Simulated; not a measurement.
**Na4Cu: one candidate of a structure search**

The task: take a trial cell of Na4Cu to zero force and stress.

Method: DFT PBE, scalar-relativistic, plane waves, PAW.

## 1. The system as given

The structure is hexagonal, space group P6mm (No. 183). The conventional cell has a = 4.698 Å, b = 4.698 Å, c = 5.013 Å, α = 90.00°, β = 90.00°, γ = 120.00°. Around Na (site symmetry 6mm) lie 1 Cu at 2.24 Å. Na (site symmetry 2mm) is surrounded by 4 Na at 2.35 Å and 2 Cu at 2.35 Å. Around Cu (site symmetry 6mm) lie 7 Na at 2.24 to 2.35 Å.

Structure file:

```
CELL_PARAMETERS angstrom
4.69827 0.00000 0.00000
-2.34913 4.06882 0.00000
0.00000 0.00000 5.01321
ATOMIC_POSITIONS crystal
Na 0.00000 0.00000 0.22693
Na 0.50000 0.00000 0.70469
Na 0.00000 0.50000 0.70469
Na 0.50000 0.50000 0.70469
Cu 0.00000 0.00000 0.67419
```

Recipe of the guess: random cell by space group and Wyckoff sites (P6mm, No. 183). Its size is a rough estimate.

## 2. The guess as it stands, on a coarse mesh

input.yaml reads:

```yaml
crystal:
  lattice:
    - [4.69826903, 0.0, 0.0]
    - [-2.34913451, 4.06882033, 0.0]
    - [0.0, 0.0, 5.01321013]
  atoms:
    - { symbol: Na, position: [0.0, 0.0, 0.2269326] }
    - { symbol: Na, position: [0.5, 0.0, 0.70469043] }
    - { symbol: Na, position: [0.0, 0.5, 0.70469043] }
    - { symbol: Na, position: [0.5, 0.5, 0.70469043] }
    - { symbol: Cu, position: [0.0, 0.0, 0.67419236] }
basis:
  ecutwfc: 420
kpoints:
  mp_grid: { grid: [6, 6, 4] }
hamiltonian:
  xc: pbe
scf:
  occupations: { method: gaussian, width: 0.1 }
  lower_state_search: "off"
output:
  forces: true
  stress: true
  eigenvalues: true
```

Launch:

```
dft run input.yaml --threads 1 --pin off --max-ram 2560MiB --backend cpu --events-out ev --progress --plain --runs-dir out
```

The log of the run (excerpt; [...] marks lines left out):

```text
[...]
SCF converged after 8 iterations
Free energy (F): -12563.817536 eV
[...]
E sigma→0 (E₀):  -12563.811100 eV
Entropy (-TS):   -0.012873 eV (-2.575 meV/atom)
Fermi energy:    6.420707 eV
[...]
--- Forces (eV/Å), atoms counted from 1 ---
  atom   1  Na     0.00000000     0.00000000    -2.03571379
  atom   2  Na     0.00000000    -0.00000000     0.24772890
  atom   3  Na    -0.00000000     0.00000000     0.24772890
  atom   4  Na     0.00000000     0.00000000     0.24772890
  atom   5  Cu    -0.00000000     0.00000000     1.29217234
[...]
--- Stress (GPa, compression-positive) ---
       35.360343      -0.000000       0.000000
        0.000000      35.360343      -0.000000
        0.000000       0.000000      11.049090
  P = ⅓ Tr σ = 27.2566 GPa (272.566 kbar)
--- Band table (eV; the first three rows and the last of 21) ---
[...]
```

Wall time 3.4 s (1 thread of INTEL XEON PLATINUM 8581C at 2.10GHz (Emerald Rapids), shared host); peak memory 0.37 GiB.

Read-out: pressure 27.3 GPa, largest force 2.04 eV/Å, gap on this mesh none (metal). A guess like this is first relaxed loosely on the coarse mesh.

## 3. Rough relaxation on the coarse mesh

Changes to input.yaml since step 2:

```diff
@@ -24 +24,6 @@
   eigenvalues: true
+relax:
+  adjacent_minimum: "off"
+  f_tol: 0.04
+  max_steps: 70
+  cell: { stress_tol: 0.4 }
```

Launch:

```
dft run input.yaml --threads 1 --pin off --max-ram 2560MiB --backend cpu --events-out ev --progress --plain --runs-dir out
```

The log of the run:

```text
Warning: RAYON_NUM_THREADS=1 ignored (pool sized by the plan → 1); use --threads N
Engine: dft, x86_64-unknown-linux-gnu
Pseudopotentials: kind: paw
Pseudopotential: Na, paw, valence charge 9, recommended cutoff 420 eV (normal), Na.paw
Pseudopotential: Cu, paw, valence charge 19, recommended cutoff 420 eV (normal), Cu.paw
Functional definition: PBE
  parameter kappa = 0.804
  parameter beta = 0.06672455060314922
  exchange = pbe_x(kappa = kappa, mu = beta*pi^2/3)
  correlation = pbe_c(beta = beta)
Crystal: 5 atoms, lattice volume = 95.835 Å³
Basis set: ecut = 420 eV, 1895 PW (Γ), exchange–correlation on 64×64×72 points (8 copies of the dense FFT grid, shifted against one another)
Bands: 33, of which v1, the nominal top of the filled ones, is band 28 counted from 1 (27 counted from 0)
Symmetry: 12 space group operations
Space group: P6mm (ITA 183), of the structure as read, at distance tolerance 4.6e-5 Å
k-points: 21 of 144 (time reversal used)
Non-local potential: Na, projectors of the file, l = 0: 3, l = 1: 2, l = 2: 1
Non-local potential: Cu, projectors of the file, l = 0: 3, l = 1: 2, l = 2: 3, l = 3: 1
PAW form: soft (Blöchl's): semilocal exchange-correlation on the pseudo side does not see the compensation charge
PAW one-centre angular grid: Na, 110 points (default); XC on 64 Gauss nodes
PAW one-centre angular grid: Cu, 590 points (default); XC on 64 Gauss nodes
Initial density: superposition of atomic densities (neutral atoms: chi_scale 0, normalization atom), corrected by the library's trained network
Initial wavefunctions: pseudopotential atomic-orbital guess
Functional: x = pbe(κ = 0.804, μ = 0.2195149727645171), c = pbe(β = 0.06672455060314922)
SCF iter   1: F=—  HF=-12563.820470 eV  |F-HF|=—  |Δ(HF+E_count)|=         —  Δρ=4.15e-3  dr2=1.99e-2  ethr=1.77e-3  ⟨swp⟩=5.9  Hψ=2561  notcnv=0
preconditioner: auto → LDOS  [insulator: Δε(μ)=0.159 eV  Ē_g=6.302 eV  σ=0.100 eV  W_gap=0.57  n_scr=20 (ndim 8)  ℏωp=14.7 eV  f_vac=0.110  D(μ)=2.61/eV (n_scr^D=20)  ε∞_Penn≈6.4  β→1.0]
SCF iter   2: F=—  HF=-12563.821704 eV  |F-HF|=—  |Δ(HF+E_count)|=   1.23e-3  Δρ=5.97e-3  dr2=1.87e-2  ethr=3.62e-5  ⟨swp⟩=2.1  Hψ=1495  notcnv=0  defer=20
SCF iter   3: F=—  HF=-12563.827200 eV  |F-HF|=—  |Δ(HF+E_count)|=   5.50e-3  Δρ=8.19e-3  dr2=4.02e-2  ethr=3.40e-5  ⟨swp⟩=2.0  Hψ=1334  notcnv=0  defer=20
SCF iter   4: F=—  HF=-12563.817571 eV  |F-HF|=—  |Δ(HF+E_count)|=   9.63e-3  Δρ=6.03e-4  dr2=4.55e-4  ethr=3.40e-5  ⟨swp⟩=2.0  Hψ=1421  notcnv=0
SCF iter   5: F=—  HF=-12563.817578 eV  |F-HF|=—  |Δ(HF+E_count)|=   7.15e-6  Δρ=1.79e-4  dr2=4.38e-5  ethr=8.28e-7  ⟨swp⟩=2.0  Hψ=839  notcnv=0  defer=3
SCF iter   6: F=—  HF=-12563.817536 eV  |F-HF|=—  |Δ(HF+E_count)|=   4.22e-5  Δρ=4.42e-5  dr2=2.32e-6  ethr=7.96e-8  ⟨swp⟩=2.0  Hψ=1005  notcnv=0  defer=3
SCF iter   7: F=—  HF=-12563.817537 eV  |F-HF|=—  |Δ(HF+E_count)|=   5.05e-7  Δρ=1.24e-5  dr2=2.09e-7  ethr=4.22e-9  ⟨swp⟩=2.0  Hψ=825  notcnv=0  defer=3
SCF iter   8: F=-12563.817536 eV  HF=-12563.817537 eV  |F-HF|=4.20e-8  |Δ(HF+E_count)|=   3.58e-8  Δρ=6.22e-6  dr2=6.10e-8  ethr=1.82e-10  ⟨swp⟩=7.6  Hψ=2989  notcnv=0
SCF 1 converged in 8 iterations: F = -12563.817536 eV  dr2 = 6.10e-8
relax step   1: F+E_penalty+E_count = -12563.81753649 eV  Δ(F+E_penalty+E_count) = +0.000e0 eV  max|allowed force component| = 2.036e0 eV/Å  Δτ_max = 0.0000 Å  P = +27.257 GPa  Ω = 95.835 Å³  (8 SCF iters, dr2 threshold 1.00e-7 eV, accepted)
Crystal: 5 atoms, lattice volume = 108.585 Å³
Basis set: ecut = 420 eV, 2135 PW (Γ), exchange–correlation on 64×64×72 points (8 copies of the dense FFT grid, shifted against one another)
Initial density: handed on by an earlier stage of this run
Initial wavefunctions: those handed on with the density
iter 1 solved again at ethr=3.88e-4 eV; its pass at ethr=3.10e-3 eV (dr2=2.13e-1 eV) is discarded
SCF iter   1: F=—  HF=-12565.854861 eV  |F-HF|=—  |Δ(HF+E_count)|=         —  Δρ=1.53e-2  dr2=2.20e-1  ethr=3.88e-4  ⟨swp⟩=1.4  Hψ=3299  notcnv=0
preconditioner: auto → LDOS  [metal: Δε(μ)=0.046 eV  Ē_g=6.175 eV  σ=0.100 eV  W_gap=0.24  n_scr=22 (ndim 8)  ℏωp=13.8 eV  f_vac=0.143  D(μ)=2.78/eV (n_scr^D=20)  β→1.0]
SCF iter   2: F=—  HF=-12566.227021 eV  |F-HF|=—  |Δ(HF+E_count)|=   3.72e-1  Δρ=5.89e-2  dr2=2.35e0  ethr=3.88e-4  ⟨swp⟩=4.0  Hψ=1742  notcnv=0  recentre
SCF iter   3: F=—  HF=-12565.817706 eV  |F-HF|=—  |Δ(HF+E_count)|=   4.09e-1  Δρ=6.07e-3  dr2=3.57e-2  ethr=3.88e-4  ⟨swp⟩=3.0  Hψ=1738  notcnv=0  defer=24
SCF iter   4: F=—  HF=-12565.810021 eV  |F-HF|=—  |Δ(HF+E_count)|=   7.69e-3  Δρ=9.85e-4  dr2=5.48e-4  ethr=6.49e-5  ⟨swp⟩=2.0  Hψ=976  notcnv=0  defer=24
SCF iter   5: F=—  HF=-12565.810285 eV  |F-HF|=—  |Δ(HF+E_count)|=   2.64e-4  Δρ=3.85e-4  dr2=1.34e-4  ethr=9.97e-7  ⟨swp⟩=2.0  Hψ=825  notcnv=0  defer=24
SCF iter   6: F=—  HF=-12565.810224 eV  |F-HF|=—  |Δ(HF+E_count)|=   6.07e-5  Δρ=5.53e-5  dr2=4.29e-6  ethr=2.43e-7  ⟨swp⟩=2.0  Hψ=824  notcnv=0  defer=24
SCF iter   7: F=—  HF=-12565.810225 eV  |F-HF|=—  |Δ(HF+E_count)|=   7.80e-7  Δρ=4.22e-5  dr2=1.52e-6  ethr=9.09e-10  ⟨swp⟩=9.0  Hψ=3158  notcnv=0
SCF iter   8: F=-12565.810225 eV  HF=-12565.810225 eV  |F-HF|=4.06e-8  |Δ(HF+E_count)|=   2.13e-7  Δρ=8.62e-6  dr2=6.47e-8  ethr=9.09e-10  ⟨swp⟩=3.8  Hψ=2948  notcnv=0
SCF 2 converged in 8 iterations: F = -12565.810225 eV  dr2 = 6.47e-8
relax step   2: F+E_penalty+E_count = -12565.81022489 eV  Δ(F+E_penalty+E_count) = -1.993e0 eV  max|allowed force component| = 1.184e0 eV/Å  Δτ_max = 0.0560 Å  P = +17.313 GPa  Ω = 108.585 Å³  energy of the carried Pulay correction = -1.466e-3 eV  (8 SCF iters, dr2 threshold 5.00e-7 eV, accepted)
Crystal: 5 atoms, lattice volume = 120.517 Å³
Basis set: ecut = 420 eV, 2411 PW (Γ), exchange–correlation on 64×64×72 points (8 copies of the dense FFT grid, shifted against one another)
iter 1 solved again at ethr=3.53e-4 eV; its pass at ethr=3.10e-3 eV (dr2=1.94e-1 eV) is discarded
SCF iter   1: F=—  HF=-12567.160724 eV  |F-HF|=—  |Δ(HF+E_count)|=         —  Δρ=1.39e-2  dr2=1.93e-1  ethr=3.53e-4  ⟨swp⟩=1.0  Hψ=3896  notcnv=0
preconditioner: auto → LDOS  [metal: Δε(μ)=0.010 eV  Ē_g=5.732 eV  σ=0.100 eV  W_gap=0.06  n_scr=20 (ndim 8)  ℏωp=13.1 eV  f_vac=0.165  D(μ)=3.48/eV (n_scr^D=20)  β→1.0]
SCF iter   2: F=—  HF=-12567.458026 eV  |F-HF|=—  |Δ(HF+E_count)|=   2.97e-1  Δρ=5.12e-2  dr2=1.99e0  ethr=3.51e-4  ⟨swp⟩=4.0  Hψ=1719  notcnv=0  recentre
SCF iter   3: F=—  HF=-12567.130197 eV  |F-HF|=—  |Δ(HF+E_count)|=   3.28e-1  Δρ=6.79e-3  dr2=4.59e-2  ethr=3.51e-4  ⟨swp⟩=3.0  Hψ=1741  notcnv=0  defer=23
SCF iter   4: F=—  HF=-12567.120539 eV  |F-HF|=—  |Δ(HF+E_count)|=   9.66e-3  Δρ=6.92e-4  dr2=3.20e-4  ethr=8.35e-5  ⟨swp⟩=2.0  Hψ=972  notcnv=0  defer=23
SCF iter   5: F=—  HF=-12567.120688 eV  |F-HF|=—  |Δ(HF+E_count)|=   1.50e-4  Δρ=2.05e-4  dr2=3.95e-5  ethr=5.82e-7  ⟨swp⟩=2.8  Hψ=1244  notcnv=0  defer=23
SCF iter   6: F=—  HF=-12567.120708 eV  |F-HF|=—  |Δ(HF+E_count)|=   1.99e-5  Δρ=3.01e-5  dr2=1.42e-6  ethr=7.17e-8  ⟨swp⟩=2.0  Hψ=824  notcnv=0  defer=23
SCF iter   7: F=-12567.120709 eV  HF=-12567.120709 eV  |F-HF|=8.00e-8  |Δ(HF+E_count)|=   1.06e-6  Δρ=1.34e-5  dr2=2.68e-7  ethr=9.09e-10  ⟨swp⟩=8.6  Hψ=3138  notcnv=0
SCF 3 converged in 7 iterations: F = -12567.120709 eV  dr2 = 2.68e-7
relax step   3: F+E_penalty+E_count = -12567.12070919 eV  Δ(F+E_penalty+E_count) = -1.310e0 eV  max|allowed force component| = 5.838e-1 eV/Å  Δτ_max = 0.0531 Å  P = +10.972 GPa  Ω = 120.517 Å³  energy of the carried Pulay correction = -2.683e-3 eV  (7 SCF iters, dr2 threshold 5.00e-7 eV, accepted)
[... from here on, the SCF cycles and remarks between the steps are left out ...]
relax step   4: F+E_penalty+E_count = -12567.94606744 eV  Δ(F+E_penalty+E_count) = -8.254e-1 eV  max|allowed force component| = 2.440e-1 eV/Å  Δτ_max = 0.0374 Å  P = +6.028 GPa  Ω = 133.235 Å³  energy of the carried Pulay correction = -3.843e-3 eV  (8 SCF iters, dr2 threshold 5.00e-7 eV, accepted)
relax step   5: F+E_penalty+E_count = -12568.33849859 eV  Δ(F+E_penalty+E_count) = -3.924e-1 eV  max|allowed force component| = 5.364e-2 eV/Å  Δτ_max = 0.0500 Å  P = +1.376 GPa  Ω = 146.226 Å³  energy of the carried Pulay correction = -4.905e-3 eV  (8 SCF iters, dr2 threshold 5.00e-7 eV, accepted)
relax step   6: F+E_penalty+E_count = -12568.36744790 eV  Δ(F+E_penalty+E_count) = -2.895e-2 eV  max|allowed force component| = 1.491e-2 eV/Å  Δτ_max = 0.0423 Å  P = -0.381 GPa  Ω = 150.457 Å³  energy of the carried Pulay correction = -5.227e-3 eV  (7 SCF iters, dr2 threshold 5.00e-7 eV, accepted)
relax step   7: F+E_penalty+E_count = -12568.36999831 eV  Δ(F+E_penalty+E_count) = -2.550e-3 eV  max|allowed force component| = 1.143e-2 eV/Å  Δτ_max = 0.0125 Å  P = -0.122 GPa  Ω = 149.391 Å³  energy of the carried Pulay correction = -5.147e-3 eV  (6 SCF iters, dr2 threshold 5.00e-7 eV, accepted)
relax step   8: F+E_penalty+E_count = -12568.75251539 eV  Δ(F+E_penalty+E_count) = -3.825e-1 eV  max|allowed force component| = 1.150e-2 eV/Å  Δτ_max = 0.0000 Å  P = +3.817 GPa  Ω = 149.391 Å³  stress off target by 5.13e0 GPa  SCF on the basis re-selected at this cell (its energy is not comparable with the rows above)  (9 SCF iters)
relax step   9: F+E_penalty+E_count = -12569.06327940 eV  Δ(F+E_penalty+E_count) = -3.108e-1 eV  max|allowed force component| = 7.790e-3 eV/Å  Δτ_max = 0.0024 Å  P = +2.099 GPa  Ω = 162.914 Å³  energy of the carried Pulay correction = -1.442e-3 eV  (9 SCF iters, dr2 threshold 5.00e-7 eV, accepted)
relax step  10: F+E_penalty+E_count = -12569.21983555 eV  Δ(F+E_penalty+E_count) = -1.566e-1 eV  max|allowed force component| = 3.284e-3 eV/Å  Δτ_max = 0.0014 Å  P = +0.819 GPa  Ω = 177.252 Å³  energy of the carried Pulay correction = -3.182e-3 eV  (9 SCF iters, dr2 threshold 5.00e-7 eV, accepted)
relax step  11: F+E_penalty+E_count = -12569.25437294 eV  Δ(F+E_penalty+E_count) = -3.454e-2 eV  max|allowed force component| = 3.300e-4 eV/Å  Δτ_max = 0.0006 Å  P = +0.057 GPa  Ω = 187.605 Å³  energy of the carried Pulay correction = -4.300e-3 eV  (7 SCF iters, dr2 threshold 5.00e-7 eV, accepted)
Basis set: ecut = 420 eV, 3643 PW (Γ), exchange–correlation on 90×90×80 points (8 copies of the dense FFT grid, shifted against one another)
iter 1 solved again at ethr=2.79e-6 eV; its pass at ethr=3.10e-3 eV (dr2=1.54e-3 eV) is discarded
SCF iter   1: F=—  HF=-12569.159180 eV  |F-HF|=—  |Δ(HF+E_count)|=         —  Δρ=1.53e-3  dr2=1.73e-3  ethr=2.79e-6  ⟨swp⟩=2.2  Hψ=3996  notcnv=0
preconditioner: auto → Resta (q_TF=auto, 2.224 Å⁻¹)  ε∞=7.5  [insulator: Δε(μ)=0.172 eV  Ē_g=4.106 eV  σ=0.100 eV  W_gap=0.54  n_scr=26 (ndim 8)  ℏωp=10.5 eV  f_vac=0.217  D(μ)=0.73/eV (n_scr^D=0)  ε∞_Penn≈7.5]
SCF iter   2: F=—  HF=-12569.248168 eV  |F-HF|=—  |Δ(HF+E_count)|=   8.90e-2  Δρ=1.55e-3  dr2=2.30e-3  ethr=2.79e-6  ⟨swp⟩=2.0  Hψ=1251  notcnv=0
SCF iter   3: F=—  HF=-12569.260435 eV  |F-HF|=—  |Δ(HF+E_count)|=   1.23e-2  Δρ=5.89e-4  dr2=8.05e-5  ethr=2.79e-6  ⟨swp⟩=2.0  Hψ=1247  notcnv=0
SCF iter   4: F=—  HF=-12569.269294 eV  |F-HF|=—  |Δ(HF+E_count)|=   8.86e-3  Δρ=2.89e-4  dr2=7.72e-5  ethr=1.46e-7  ⟨swp⟩=2.0  Hψ=1270  notcnv=0
SCF iter   5: F=—  HF=-12569.271032 eV  |F-HF|=—  |Δ(HF+E_count)|=   1.74e-3  Δρ=1.22e-4  dr2=3.40e-5  ethr=1.40e-7  ⟨swp⟩=2.0  Hψ=764  notcnv=0
SCF iter   6: F=—  HF=-12569.271373 eV  |F-HF|=—  |Δ(HF+E_count)|=   3.40e-4  Δρ=4.58e-5  dr2=1.22e-5  ethr=6.19e-8  ⟨swp⟩=1.4  Hψ=702  notcnv=0
SCF iter   7: F=—  HF=-12569.271391 eV  |F-HF|=—  |Δ(HF+E_count)|=   1.80e-5  Δρ=2.66e-5  dr2=3.06e-6  ethr=2.22e-8  ⟨swp⟩=1.8  Hψ=780  notcnv=0
SCF iter   8: F=—  HF=-12569.271322 eV  |F-HF|=—  |Δ(HF+E_count)|=   6.86e-5  Δρ=2.48e-6  dr2=1.74e-8  ethr=5.57e-9  ⟨swp⟩=2.0  Hψ=847  notcnv=0
SCF iter   9: F=-12569.271322 eV  HF=-12569.271322 eV  |F-HF|=6.51e-10  |Δ(HF+E_count)|=   4.92e-9  Δρ=6.23e-7  dr2=2.60e-9  ethr=5.82e-12  ⟨swp⟩=3.0  Hψ=2589  notcnv=0
SCF 12 converged in 9 iterations: F = -12569.271322 eV  dr2 = 2.60e-9
relax step  12: F+E_penalty+E_count = -12569.27132213 eV  Δ(F+E_penalty+E_count) = -1.695e-2 eV  max|allowed force component| = 3.268e-4 eV/Å  Δτ_max = 0.0000 Å  P = +0.278 GPa  Ω = 187.605 Å³  stress off target by 3.96e-1 GPa  SCF on the basis re-selected at this cell (its energy is not comparable with the rows above)  (9 SCF iters)
basis re-selected at this cell: Δ(F+E_penalty+E_count) = -1.695e-2 eV, ΔP = +0.221 GPa vs the last step (what re-selecting the basis moved, of the pressure what is left beyond the Pulay correction that the steps carried, after the strain that the cell walked since its last selection, with what the two solves' SCF thresholds leave and, on support functions, any second-order correction that the steps lacked; it is no measure of the basis error at this ecutwfc). The dense FFT grid was sized anew with the basis: this SCF ran on 45×45×40 points, the steps before it on 40×40×36, so part of this shift can come from that change (see relax.cell in the input reference). This SCF's stress stands 3.96e-1 GPa from its target on what of the cell is left free (relax.cell.stress_tol is 4.00e-1 GPa) and its largest allowed force component is 3.27e-4 eV/Å (relax.f_tol is 4.00e-2 eV/Å): within both
SCF converged after 9 iterations
Free energy (F): -12569.271322 eV
Harris-Foulkes:  -12569.271322 eV  (|F-HF|=6.51e-10)
Internal energy: -12569.267659 eV  (E = F + TS)
E sigma→0 (E₀):  -12569.269491 eV
Entropy (-TS):   -0.003663 eV (-0.733 meV/atom)
Fermi energy:    1.813788 eV
--- Per-component energies (eV) ---
  E_band       = -1588.311228
  E_kinetic    = 781.986535
  E_local      = -13260.580770  (includes V_loc(G=0)·N_el)
  E_nonlocal   = 857.097645
  E_hartree    = 5483.525282
  E_xc         = -240.914473
  E_vxc        = -309.773520  (∫ρ·V_xc dr)
  E_paw        = -2722.260364  (= ΣΔE_a)
  E_vpaw       = -624.093796  (= ΣTr[D̂ρ^β])
  E_aug_tail   = 0.000158  (compensation charges beyond the density's cutoff)
  E_ewald      = -3468.121672
  E_smearing   = -0.003663  (= −TS)
  E_closure    = -0.000000  (closes the sum)
  Σ components = -12569.271322   (vs F -12569.271322, Δ=0.00e0)
--- Forces (eV/Å), atoms counted from 1 ---
  atom   1  Na     0.00000000     0.00000000     0.00032757
  atom   2  Na    -0.00000000    -0.00000000    -0.00009389
  atom   3  Na     0.00000000    -0.00000000    -0.00009389
  atom   4  Na    -0.00000000    -0.00000000    -0.00009389
  atom   5  Cu     0.00000000    -0.00000000    -0.00004196
  max |Σ_I F_I| component: 3.93e-6 eV/Å
--- Stress (GPa, compression-positive) ---
        0.396439      -0.000000       0.000000
        0.000000       0.396439      -0.000000
        0.000000      -0.000000       0.041340
  P = ⅓ Tr σ = 0.2781 GPa (2.781 kbar)
--- Band table (eV; the first three rows and the last of 21) ---
  k-point 0: bands = ["-110.0685", "-67.4916", "-67.4481", "-67.4481", "-51.1482", "-51.1393", "-51.1393", "-50.9523", "-23.1831", "-23.0933", "-23.0933", "-23.0708", "-23.0551", "-23.0551", "-23.0258", "-23.0258", "-22.9990", "-22.8781", "-22.8781", "-22.8688", "-1.8725", "-0.4318", "-0.3145", "-0.3145", "-0.3079", "-0.3079", "2.4900", "2.9009", "2.9009", "3.3432", "3.7034", "4.6612", "4.6676"]
  k-point 1: bands = ["-110.0685", "-67.4916", "-67.4481", "-67.4481", "-51.1482", "-51.1393", "-51.1393", "-50.9523", "-23.1831", "-23.0932", "-23.0932", "-23.0709", "-23.0552", "-23.0552", "-23.0257", "-23.0257", "-22.9990", "-22.8782", "-22.8782", "-22.8696", "-1.6389", "-0.4039", "-0.3215", "-0.3215", "-0.3049", "-0.3049", "1.6164", "2.9989", "3.1097", "3.1097", "3.9182", "4.9778", "4.9778"]
  k-point 2: bands = ["-110.0685", "-67.4916", "-67.4481", "-67.4481", "-51.1482", "-51.1393", "-51.1393", "-50.9523", "-23.1831", "-23.0932", "-23.0932", "-23.0709", "-23.0553", "-23.0553", "-23.0257", "-23.0257", "-22.9990", "-22.8783", "-22.8783", "-22.8705", "-1.3081", "-0.3518", "-0.3283", "-0.3283", "-0.3020", "-0.3020", "0.7123", "3.2724", "3.3971", "3.3971", "4.2399", "5.2640", "5.6115"]
  k-point 20: bands = ["-110.0685", "-67.4916", "-67.4481", "-67.4481", "-51.1438", "-51.1438", "-51.1393", "-50.9523", "-23.1304", "-23.1304", "-23.0729", "-23.0632", "-23.0632", "-23.0553", "-23.0467", "-23.0204", "-23.0204", "-22.8782", "-22.8782", "-22.8703", "-0.5786", "-0.3506", "-0.3442", "-0.3442", "-0.2991", "-0.2991", "1.3472", "1.3472", "1.8224", "2.8082", "2.8082", "5.2668", "5.2668"]
--- Relaxed structure (10 steps of the walk, 10 accepted, 2 SCFs on fresh bases) ---
  F+E_penalty+E_count = -12569.27132213 eV   max|allowed force component| = 3.268e-4 eV/Å   (the final SCF, on the basis selected at the relaxed cell)
  cell:  # Å, volume = 187.6049 Å³
    - [6.32746171451115, -3.887774236506827e-9, -7.907734210716652e-34]
    - [-3.163730853888664, 5.479742588183981, 5.6182781767759206e-33]
    - [-8.437816741969793e-34, 5.942850520240149e-33, 5.410712994427467]
  atoms:
    - { symbol: Na, position: [1.4853285740427759e-35, 1.8016337759129771e-34, 0.20297919217437435] }
    - { symbol: Na, position: [0.49999999999999994, -7.624940076110874e-34, 0.7030752113642286] }
    - { symbol: Na, position: [5.551115123125783e-17, 0.49999999999999994, 0.7030752113642286] }
    - { symbol: Na, position: [0.5, 0.5, 0.7030752113642286] }
    - { symbol: Cu, position: [2.479576288749455e-35, 9.041753291375415e-36, 0.7029914237329394] }
```

Run time: 62 s. Hardware: 1 thread of INTEL XEON PLATINUM 8581C at 2.10GHz (Emerald Rapids), shared host; peak memory 0.47 GiB.

Relaxation path:

| step | energy from step 1 (eV/cell) | largest force component (eV/Å) | pressure (GPa) | volume (Å³) |
| --- | --- | --- | --- | --- |
| 1 | 0.0000 | 2.0356 | 27.26 | 95.83 |
| 2 | -1.9927 | 1.1843 | 17.31 | 108.58 |
| 3 | -3.3032 | 0.5838 | 10.97 | 120.52 |
| 4 | -4.1285 | 0.2440 | 6.03 | 133.24 |
| 5 | -4.5210 | 0.0536 | 1.38 | 146.23 |
| 6 | -4.5499 | 0.0149 | -0.38 | 150.46 |
| 7 | -4.5525 | 0.0114 | -0.12 | 149.39 |
| 8 | -4.9350 | 0.0115 | 3.82 | 149.39 |
| 9 | -5.2457 | 0.0078 | 2.10 | 162.91 |
| 10 | -5.4023 | 0.0033 | 0.82 | 177.25 |
| 11 | -5.4368 | 0.0003 | 0.06 | 187.60 |
| 12 | -5.4538 | 0.0003 | 0.28 | 187.60 |

Step 1 is the start. Steps 8, 12 each repeat the geometry before them on a plane-wave basis chosen anew, so the energy can jump there without any move.

|  | before | after | change |
| --- | --- | --- | --- |
| a (Å) | 4.698 | 6.327 | +34.7 % |
| b (Å) | 4.698 | 6.327 | +34.7 % |
| c (Å) | 5.013 | 5.411 | +7.9 % |
| volume (Å³/atom) | 19.17 | 37.52 | +95.8 % |
| shortest distance (Å) | 2.242 | 2.705 | +20.7 % |
| space group (0.01 Å) | P6mm | P6/mmm | changed |

(Continued in part 2 of 2.)
